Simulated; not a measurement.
# AgAt (AgI-type): how the settings move a single-point run, part 2 of 2

Question: which choices in the input matter for AgAt (AgI-type)?

Reference level DFT PBE, scalar-relativistic, plane waves, PAW.

**5. Changing settings: ecutwfc 450 eV**

The input, input.yaml:

```yaml
crystal:
  lattice:
    - [0.0, 3.4086957611, 3.4086957611]
    - [3.4086957611, 0.0, 3.4086957611]
    - [3.4086957611, 3.4086957611, 0.0]
  atoms:
    - { symbol: Ag, position: [0.0, 0.0, 0.0] }
    - { symbol: At, position: [0.75, 0.75, 0.75] }
basis:
  ecutwfc: "450 eV"
  ecutrho_ratio: 5
kpoints:
  mp_grid: { grid: [8, 8, 8] }
hamiltonian:
  xc: pbe
scf:
  occupations: { method: gaussian, width: 0.05 }
output:
  forces: true
  stress: true
```

The run is started by

```sh
$ dft run input.yaml --threads 2 --pin off --max-ram 3072MiB --backend cpu --events-out ev --progress --plain --runs-dir out
```

What it wrote:

```text
Warning: basis.ecutwfc = 450 eV is below the records' recommended 620 eV, and the density's cutoff is lower with it unless basis.ecutrho_ratio is high enough to keep the records' density cutoff: compare with a run at a higher cutoff
Warning: basis.ecutrho_ratio = 5 (ecutrho = 2250 eV) is below the records' recommended 2480 eV
Warning: RAYON_NUM_THREADS=2 ignored (pool sized by the plan → 2); use --threads N
Engine: dft, aarch64-unknown-linux-gnu
Pseudopotentials: kind: paw
Pseudopotential: Ag, paw, valence charge 19, recommended cutoff 420 eV (normal), Ag.paw
Pseudopotential: At, paw, valence charge 25, recommended cutoff 620 eV (normal), At.paw
Functional definition: PBE
  parameter kappa = 0.804
  parameter beta = 0.06672455060314922
  exchange = pbe_x(kappa = kappa, mu = beta*pi^2/3)
  correlation = pbe_c(beta = beta)
Crystal: 2 atoms, lattice volume = 79.213 Å³
Basis set: ecut = 450 eV, 1759 PW (Γ), exchange–correlation on 80×80×80 points (8 copies of the dense FFT grid, shifted against one another)
Bands: 26, of which v1, the nominal top of the filled ones, is band 22 counted from 1 (21 counted from 0)
Symmetry: 24 space group operations
Space group: F-43m (ITA 216), of the structure as read, at distance tolerance 4.3e-5 Å
k-points: 29 of 512 (time reversal used)
Non-local potential: Ag, projectors of the file, l = 0: 3, l = 1: 2, l = 2: 2, l = 3: 1
Non-local potential: At, projectors of the file, l = 0: 3, l = 1: 3, l = 2: 3, l = 3: 2
PAW form: soft (Blöchl's): semilocal exchange-correlation on the pseudo side does not see the compensation charge
PAW one-centre angular grid: Ag, 590 points (default); XC on 64 Gauss nodes
PAW one-centre angular grid: At, 590 points (default); XC on 64 Gauss nodes
Initial density: superposition of atomic densities (chi_scale 0.1, normalization cell, long waves kept (reshape's long-wave potential 0.00 eV rms))
Initial wavefunctions: pseudopotential atomic-orbital guess
Functional: x = pbe(κ = 0.804, μ = 0.2195149727645171), c = pbe(β = 0.06672455060314922)
SCF iter   1: F=—  HF=-25345.312146 eV  |F-HF|=—  |Δ(HF+E_count)|=         —  Δρ=1.97e-2  dr2=3.65e-1  ethr=3.10e-3  ⟨swp⟩=5.1  Hψ=3097  notcnv=0
preconditioner: auto → none  [insulator: Δε(μ)=0.375 eV  Ē_g=9.522 eV  σ=0.050 eV  W_gap=1.00  n_scr=14 (ndim 8)  ℏωp=17.7 eV  f_vac=0.268  D(μ)=0.00/eV (n_scr^D=0)  ε∞_Penn≈4.5]
SCF iter   2: F=—  HF=-25345.224114 eV  |F-HF|=—  |Δ(HF+E_count)|=   8.80e-2  Δρ=9.91e-3  dr2=8.67e-2  ethr=8.30e-4  ⟨swp⟩=3.0  Hψ=1624  notcnv=0
SCF iter   3: F=—  HF=-25345.204317 eV  |F-HF|=—  |Δ(HF+E_count)|=   1.98e-2  Δρ=3.36e-3  dr2=5.90e-3  ethr=1.97e-4  ⟨swp⟩=3.0  Hψ=1361  notcnv=0
SCF iter   4: F=—  HF=-25345.205543 eV  |F-HF|=—  |Δ(HF+E_count)|=   1.23e-3  Δρ=1.36e-3  dr2=9.95e-4  ethr=1.34e-5  ⟨swp⟩=2.0  Hψ=1218  notcnv=0
SCF iter   5: F=—  HF=-25345.205892 eV  |F-HF|=—  |Δ(HF+E_count)|=   3.50e-4  Δρ=2.22e-4  dr2=1.68e-5  ethr=2.26e-6  ⟨swp⟩=2.8  Hψ=1298  notcnv=0
SCF iter   6: F=—  HF=-25345.205916 eV  |F-HF|=—  |Δ(HF+E_count)|=   2.39e-5  Δρ=2.58e-5  dr2=3.22e-7  ethr=3.81e-8  ⟨swp⟩=2.0  Hψ=984  notcnv=0
SCF iter   7: F=-25345.205917 eV  HF=-25345.205917 eV  |F-HF|=1.59e-8  |Δ(HF+E_count)|=   4.61e-7  Δρ=3.34e-6  dr2=9.01e-9  ethr=2.27e-10  ⟨swp⟩=5.0  Hψ=2876  notcnv=0
SCF 1 converged in 7 iterations: F = -25345.205917 eV  dr2 = 9.01e-9
SCF converged after 7 iterations
Free energy (F): -25345.205917 eV
Harris-Foulkes:  -25345.205917 eV  (|F-HF|=1.59e-8)
Internal energy: -25345.205917 eV  (E = F + TS)
E sigma→0 (E₀):  -25345.205917 eV
Fermi energy:    7.041503 eV
--- Per-component energies (eV) ---
  E_band       = -1651.656927
  E_kinetic    = 1401.746107
  E_local      = -12116.546570  (includes V_loc(G=0)·N_el)
  E_nonlocal   = 2089.039373
  E_hartree    = 4421.514012
  E_xc         = -442.734859
  E_vxc        = -536.403025  (∫ρ·V_xc dr)
  E_paw        = -15119.380638  (= ΣΔE_a)
  E_vpaw       = -1332.512687  (= ΣTr[D̂ρ^β])
  E_aug_tail   = -0.000120  (compensation charges beyond the density's cutoff)
  E_ewald      = -5578.843223
  E_smearing   = -0.000000  (= −TS)
  E_closure    = 0.000000  (closes the sum)
  Σ components = -25345.205917   (vs F -25345.205917, Δ=0.00e0)
--- Forces (eV/Å), atoms counted from 1 ---
  atom   1  Ag    -0.00000000     0.00000000    -0.00000000
  atom   2  At     0.00000000    -0.00000000     0.00000000
  max |Σ_I F_I| component: 5.55e-17 eV/Å
--- Stress (GPa, compression-positive) ---
       -0.007776      -0.000000      -0.000000
        0.000000      -0.007776       0.000000
       -0.000000       0.000000      -0.007776
  P = ⅓ Tr σ = -0.0078 GPa (-0.078 kbar)
```

Run time: 5 s. Hardware: 2 threads of Arm Neoverse N1, shared host; peak memory 0.4 GiB.

Changing the cutoff moves the energy by +156.3 meV/atom. The lower cutoff gives the higher energy: the smaller basis describes the state less well.

**6. Changing settings: mp_grid.grid [4, 4, 4]**

The input, input.yaml:

```yaml
crystal:
  lattice:
    - [0.0, 3.4086957611, 3.4086957611]
    - [3.4086957611, 0.0, 3.4086957611]
    - [3.4086957611, 3.4086957611, 0.0]
  atoms:
    - { symbol: Ag, position: [0.0, 0.0, 0.0] }
    - { symbol: At, position: [0.75, 0.75, 0.75] }
basis:
  ecutwfc: 600
  ecutrho_ratio: 5
kpoints:
  mp_grid: { grid: [4, 4, 4] }
hamiltonian:
  xc: pbe
scf:
  occupations: { method: gaussian, width: 0.05 }
output:
  forces: true
  stress: true
```

The run is started by

```sh
$ dft run input.yaml --threads 2 --pin off --max-ram 3072MiB --backend cpu --events-out ev --progress --plain --runs-dir out
```

What it wrote:

```text
Warning: basis.ecutwfc = 600 eV is below the records' recommended 620 eV, and the density's cutoff is lower with it unless basis.ecutrho_ratio is high enough to keep the records' density cutoff: compare with a run at a higher cutoff
Warning: RAYON_NUM_THREADS=2 ignored (pool sized by the plan → 2); use --threads N
[... 9 set-up lines as earlier in the session ...]
Crystal: 2 atoms, lattice volume = 79.213 Å³
Basis set: ecut = 600 eV, 2685 PW (Γ), exchange–correlation on 90×90×90 points (8 copies of the dense FFT grid, shifted against one another)
Bands: 26, of which v1, the nominal top of the filled ones, is band 22 counted from 1 (21 counted from 0)
[... 2 set-up lines as earlier in the session ...]
k-points: 8 of 64 (time reversal used)
[... 8 set-up lines as earlier in the session ...]
SCF iter   1: F=—  HF=-25345.584434 eV  |F-HF|=—  |Δ(HF+E_count)|=         —  Δρ=1.77e-2  dr2=3.29e-1  ethr=3.10e-3  ⟨swp⟩=5.1  Hψ=859  notcnv=0
preconditioner: auto → none  [insulator: Δε(μ)=0.375 eV  Ē_g=9.496 eV  σ=0.050 eV  W_gap=1.00  n_scr=14 (ndim 8)  ℏωp=17.7 eV  f_vac=0.267  D(μ)=0.00/eV (n_scr^D=0)  ε∞_Penn≈4.5]
SCF iter   2: F=—  HF=-25345.508826 eV  |F-HF|=—  |Δ(HF+E_count)|=   7.56e-2  Δρ=9.94e-3  dr2=8.36e-2  ethr=7.47e-4  ⟨swp⟩=3.0  Hψ=448  notcnv=0
SCF iter   3: F=—  HF=-25345.489584 eV  |F-HF|=—  |Δ(HF+E_count)|=   1.92e-2  Δρ=3.32e-3  dr2=6.12e-3  ethr=1.90e-4  ⟨swp⟩=2.9  Hψ=402  notcnv=0
SCF iter   4: F=—  HF=-25345.490515 eV  |F-HF|=—  |Δ(HF+E_count)|=   9.31e-4  Δρ=1.23e-3  dr2=9.23e-4  ethr=1.39e-5  ⟨swp⟩=2.0  Hψ=336  notcnv=0
SCF iter   5: F=—  HF=-25345.490718 eV  |F-HF|=—  |Δ(HF+E_count)|=   2.03e-4  Δρ=1.95e-4  dr2=1.41e-5  ethr=2.10e-6  ⟨swp⟩=2.9  Hψ=366  notcnv=0
SCF iter   6: F=—  HF=-25345.490895 eV  |F-HF|=—  |Δ(HF+E_count)|=   1.78e-4  Δρ=1.67e-5  dr2=2.94e-7  ethr=3.21e-8  ⟨swp⟩=2.0  Hψ=279  notcnv=0
SCF iter   7: F=-25345.490895 eV  HF=-25345.490895 eV  |F-HF|=1.17e-8  |Δ(HF+E_count)|=   1.17e-7  Δρ=3.03e-6  dr2=7.37e-9  ethr=2.27e-10  ⟨swp⟩=5.4  Hψ=857  notcnv=0
SCF 1 converged in 7 iterations: F = -25345.490895 eV  dr2 = 7.37e-9
SCF converged after 7 iterations
Free energy (F): -25345.490895 eV
Harris-Foulkes:  -25345.490895 eV  (|F-HF|=1.17e-8)
Internal energy: -25345.490895 eV  (E = F + TS)
E sigma→0 (E₀):  -25345.490895 eV
Fermi energy:    7.051025 eV
--- Per-component energies (eV) ---
  E_band       = -1649.583744
  E_kinetic    = 1401.703451
  E_local      = -12120.577864  (includes V_loc(G=0)·N_el)
  E_nonlocal   = 2090.539681
  E_hartree    = 4424.017449
  E_xc         = -442.736964
  E_vxc        = -536.373648  (∫ρ·V_xc dr)
  E_paw        = -15119.593359  (= ΣΔE_a)
  E_vpaw       = -1332.903625  (= ΣTr[D̂ρ^β])
  E_aug_tail   = -0.000067  (compensation charges beyond the density's cutoff)
  E_ewald      = -5578.843223
  E_smearing   = -0.000000  (= −TS)
  E_closure    = -0.000000  (closes the sum)
  Σ components = -25345.490895   (vs F -25345.490895, Δ=0.00e0)
--- Forces (eV/Å), atoms counted from 1 ---
  atom   1  Ag    -0.00000000     0.00000000     0.00000000
  atom   2  At     0.00000000    -0.00000000    -0.00000000
  max |Σ_I F_I| component: 5.55e-17 eV/Å
--- Stress (GPa, compression-positive) ---
        0.186292       0.000000      -0.000000
       -0.000000       0.186292       0.000000
       -0.000000       0.000000       0.186292
  P = ⅓ Tr σ = 0.1863 GPa (1.863 kbar)
```

Wall time 1.9 s (2 threads of Arm Neoverse N1, shared host); peak memory 0.35 GiB.

Changing the k-point mesh moves the energy by +13.9 meV/atom. The energy is not variational in the mesh, so the sign tells nothing. Cost: 1.9 s against 6.8 s. The variant is not converged in its settings.

**7. Comparison**

What follows sums up all 2 parts.

| run | ending | energy change | pressure (GPa) | gap (eV) | force (eV/Å) | cycles | time |
| --- | --- | --- | --- | --- | --- | --- | --- |
| reference | converged | 0 | 0.0 | 0.50 | 0.00 | 7 | 6.8 s |
| 1: mp_grid.grid [4, 4, 4], dr2_threshold 1.0e-05 | converged | +13.9 meV/atom | 0.2 | 0.49 | 0.00 | 6 | 3 s |
| 2: ecutwfc 550 eV, n_extra_bands 2 | converged | +3.3 meV/atom | 0.0 | 0.50 | 0.00 | 7 | 8.6 s |
| 3: ecutwfc 450 eV | converged | +156.3 meV/atom | 0.0 | 0.50 | 0.00 | 7 | 5 s |
| 4: mp_grid.grid [4, 4, 4] | converged | +13.9 meV/atom | 0.2 | 0.49 | 0.00 | 7 | 1.9 s |

Times don't compare one to one where runs were asked for different outputs or read a saved state (see the inputs); cycles may leave out searches for a lower state.

Residual by cycle in the longest SCF loop of each run; runs are numbered as in the table. The quantity is the density residual dr2, in eV.

```csv
cycle,reference,run 1,run 2,run 3,run 4
1,0.342,0.328,0.343,0.365,0.329
2,0.0857,0.0829,0.087,0.0867,0.0836
3,0.00601,0.00609,0.00608,0.0059,0.00612
4,9.5e-4,9.2e-4,9.7e-4,1.0e-3,9.2e-4
5,1.3e-5,1.4e-5,1.4e-5,1.7e-5,1.4e-5
6,2.8e-7,2.9e-7,3.1e-7,3.2e-7,2.9e-7
7,8.2e-9,-,9.5e-9,9.0e-9,7.4e-9
```

What this shows: Of the converged runs whose energies compare with the reference's, «ecutwfc 450 eV» moves the energy most (+156.3 meV/atom) and «ecutwfc 550 eV, n_extra_bands 2» least (+3.3 meV/atom). The gap of the reference lacks spin-orbit coupling, though the cell holds At.

The gaps are Kohn-Sham values of a semilocal functional, not quasiparticle or optical gaps. Such gaps usually fall short of the measured ones; spin-orbit coupling, left out here, narrows gaps with At, so the two errors partly cancel.
